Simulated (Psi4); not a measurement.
# U-wB97M-V/def2-SVP (sweep point 1) run of BCl2O (SMILES [O]B(Cl)Cl)

What is the vertical ionisation energy of BCl2O at U-wB97M-V/def2-SVP (sweep point 1)? The job is set up through a Python script.

Program for the calculation: Psi4 1.11.

## (1) Starting point

BCl2O has 4 atoms, charge 0, and is taken as a doublet. SMILES: `[O]B(Cl)Cl`. Geometry: relaxed at PBE0-D4/def2-TZVP.

Bond lengths: O1–B2 1.328 Å, B2–Cl3 1.744 Å, B2–Cl4 1.744 Å. Angles: O1–B2–Cl3 117.7°, O1–B2–Cl4 117.7°, Cl3–B2–Cl4 124.6°.

## (2) A single-point energy at U-wB97M-V/def2-SVP (sweep point 1)

Contents of bcl2o.py:

```python
import psi4

psi4.set_memory('1600 MB')
psi4.set_num_threads(1)
psi4.set_output_file('output.dat', False)

mol = psi4.geometry("""
0 2
O      0.159300    -1.173100    -0.780100
B      0.021500    -0.075700    -0.045700
Cl    -1.514200     0.187800     0.737800
Cl     1.388900     1.000900     0.067700
units angstrom
symmetry c1
""")

options = {'reference': 'uks', 'puream': True, 'scf_type': 'pk', 'dft_radial_points': 99, 'dft_spherical_points': 590, 'maxiter': 100}
psi4.set_options(options)

result = psi4.energy('wb97m-v/def2-SVP')
print('E =', round(result, 9))
```

Launch:

```bash
$ python bcl2o.py
```

output.dat, shortened:

```text
[...]
  Running in c1 symmetry.
[...]
  Nuclear repulsion =  171.614520346409535
[...]
  Multiplicity = 2
[...]
  Nalpha       = 24
  Nbeta        = 23
[...]
    Number of basis functions: 64
[...]
   @UKS iter   1: -1019.80536208473063   -1.95038e-01   1.09879e-02 DIIS/ADIIS
[...]
   @UKS iter  12: -1020.10187073516840   -2.79429e-08   6.93361e-07 DIIS
[...]
   @S^2 Observed:                7.545215138E-01
[...]
    Orbital Energies [Eh]
    ---------------------
    Alpha Occupied:
       1A   -101.868454     2A   -101.868416     3A    -19.443057
       4A     -9.670106     5A     -9.670084     6A     -7.380451
       7A     -7.380431     8A     -7.373843     9A     -7.373831
      10A     -7.373600    11A     -7.373599    12A     -7.034200
      13A     -1.176196    14A     -0.992536    15A     -0.970052
      16A     -0.636474    17A     -0.609861    18A     -0.576396
      19A     -0.551720    20A     -0.491936    21A     -0.460065
      22A     -0.458394    23A     -0.443801    24A     -0.429150
    Alpha Virtual:
      25A      0.073173    26A      0.143064    27A      0.215284
[...]
  @UKS Final Energy: -1020.10187073516840
   => Energetics <=
    Nuclear Repulsion Energy =            171.6145203464095346
    One-Electron Energy =               -1747.9156883241848846
    Two-Electron Energy =                 608.7945313838820312
    DFT Exchange-Correlation Energy =     -52.7892561033892491
    Empirical Dispersion Energy =           0.0000000000000000
    VV10 Nonlocal Energy =                  0.1940219621141285
    Total Energy =                      -1020.1018707351684043
[...]
 Multipole Moments:
 ------------------------------------------------------------------------------------
     Multipole            Electronic (a.u.)      Nuclear  (a.u.)        Total (a.u.)
 ------------------------------------------------------------------------------------
 L = 1.  Multiply by 2.5417464519 to convert [e a0] to [Debye]
 Dipole X            :         -0.0721273            0.0491758           -0.0229515
 Dipole Y            :          0.5743688           -0.3916392            0.1827296
 Dipole Z            :          0.3843596           -0.2620850            0.1222746
 Magnitude           :                                                    0.2210610
[...]
```

Standard output:

```text
E = -1020.101870735
```

Wall time 33 s (1 thread of Intel Xeon Platinum 8488C (Sapphire Rapids), shared host); peak memory 1.1 GiB.

## (3) The singlet cation, same level

Contents of job.py:

```python
import psi4

psi4.set_memory('1600 MB')
psi4.set_num_threads(1)
psi4.set_output_file('bcl2o.out', False)

m = psi4.geometry("""
1 1
O      0.159300    -1.173100    -0.780100
B      0.021500    -0.075700    -0.045700
Cl    -1.514200     0.187800     0.737800
Cl     1.388900     1.000900     0.067700
symmetry c1
""")

psi4.set_options({
    'basis': 'def2-SVP',
    'puream': True,
    'scf_type': 'pk',
    'dft_radial_points': 99,
    'dft_spherical_points': 590,
})

e_tot = psi4.energy('wb97m-v')
print('E =', round(e_tot, 9))
```

Launch:

```bash
$ python job.py
```

bcl2o.out, shortened:

```text
[...]
  Running in c1 symmetry.
[...]
  Nuclear repulsion =  171.614520346409535
[...]
  Multiplicity = 1
[...]
  Nalpha       = 23
  Nbeta        = 23
[...]
    Number of basis functions: 64
[...]
   @RKS iter   1: -1019.31898196021405    2.91343e-01   1.10389e-02 DIIS/ADIIS
[...]
   @RKS iter  12: -1019.62377251108967   -2.67858e-09   3.26832e-07 DIIS
[...]
    Orbital Energies [Eh]
    ---------------------
    Doubly Occupied:
       1A   -102.168601     2A   -102.168562     3A    -19.748633
       4A     -9.966675     5A     -9.966659     6A     -7.676916
       7A     -7.676900     8A     -7.672062     9A     -7.672050
      10A     -7.668339    11A     -7.668324    12A     -7.303673
      13A     -1.431885    14A     -1.263117    15A     -1.242157
      16A     -0.895970    17A     -0.838446    18A     -0.833270
      19A     -0.810205    20A     -0.719053    21A     -0.705374
      22A     -0.705279    23A     -0.704166
[...]
  @RKS Final Energy: -1019.62377251108967
   => Energetics <=
    Nuclear Repulsion Energy =            171.6145203464095346
    One-Electron Energy =               -1734.5833242122907905
    Two-Electron Energy =                 595.6882155006094308
    DFT Exchange-Correlation Energy =     -52.5343560430937657
    Empirical Dispersion Energy =           0.0000000000000000
    VV10 Nonlocal Energy =                  0.1911718972759022
    Total Energy =                      -1019.6237725110896690
[...]
 Multipole Moments:
 ------------------------------------------------------------------------------------
     Multipole            Electronic (a.u.)      Nuclear  (a.u.)        Total (a.u.)
 ------------------------------------------------------------------------------------
 L = 1.  Multiply by 2.5417464519 to convert [e a0] to [Debye]
 Dipole X            :         -0.0730937            0.0491758           -0.0239179
 Dipole Y            :          0.5816242           -0.3916392            0.1899850
 Dipole Z            :          0.3892361           -0.2620850            0.1271511
 Magnitude           :                                                    0.2298560
[...]
```

Standard output:

```text
E = -1019.623772511
```

Run time: 31 s. Hardware: 1 thread of Intel Xeon Platinum 8488C (Sapphire Rapids), shared host; peak memory 1.1 GiB.

## (4) What came out

At U-wB97M-V/def2-SVP (sweep point 1):

| quantity | value |
| --- | --- |
| doublet BCl2O: total energy | -1020.10187 Eh |
| doublet BCl2O: dipole moment | 0.56 D |
| doublet BCl2O: HOMO energy (highest over α and β) | -11.68 eV |
| doublet BCl2O: LUMO energy (lowest over α and β) | -3.09 eV |
| doublet BCl2O: ⟨S²⟩ | 0.755 |
| singlet cation: total energy | -1019.62377 Eh |
| singlet cation: HOMO energy | -19.16 eV |
| singlet cation: LUMO energy | -12.84 eV |
| singlet cation: HOMO–LUMO gap | 6.32 eV |
| vertical ionisation energy (to the singlet cation) | 13.010 eV |

What this shows: Removing an electron at fixed nuclei costs 13.01 eV (300 kcal/mol). Only the singlet of the ionised species was computed; a triplet could lie lower.
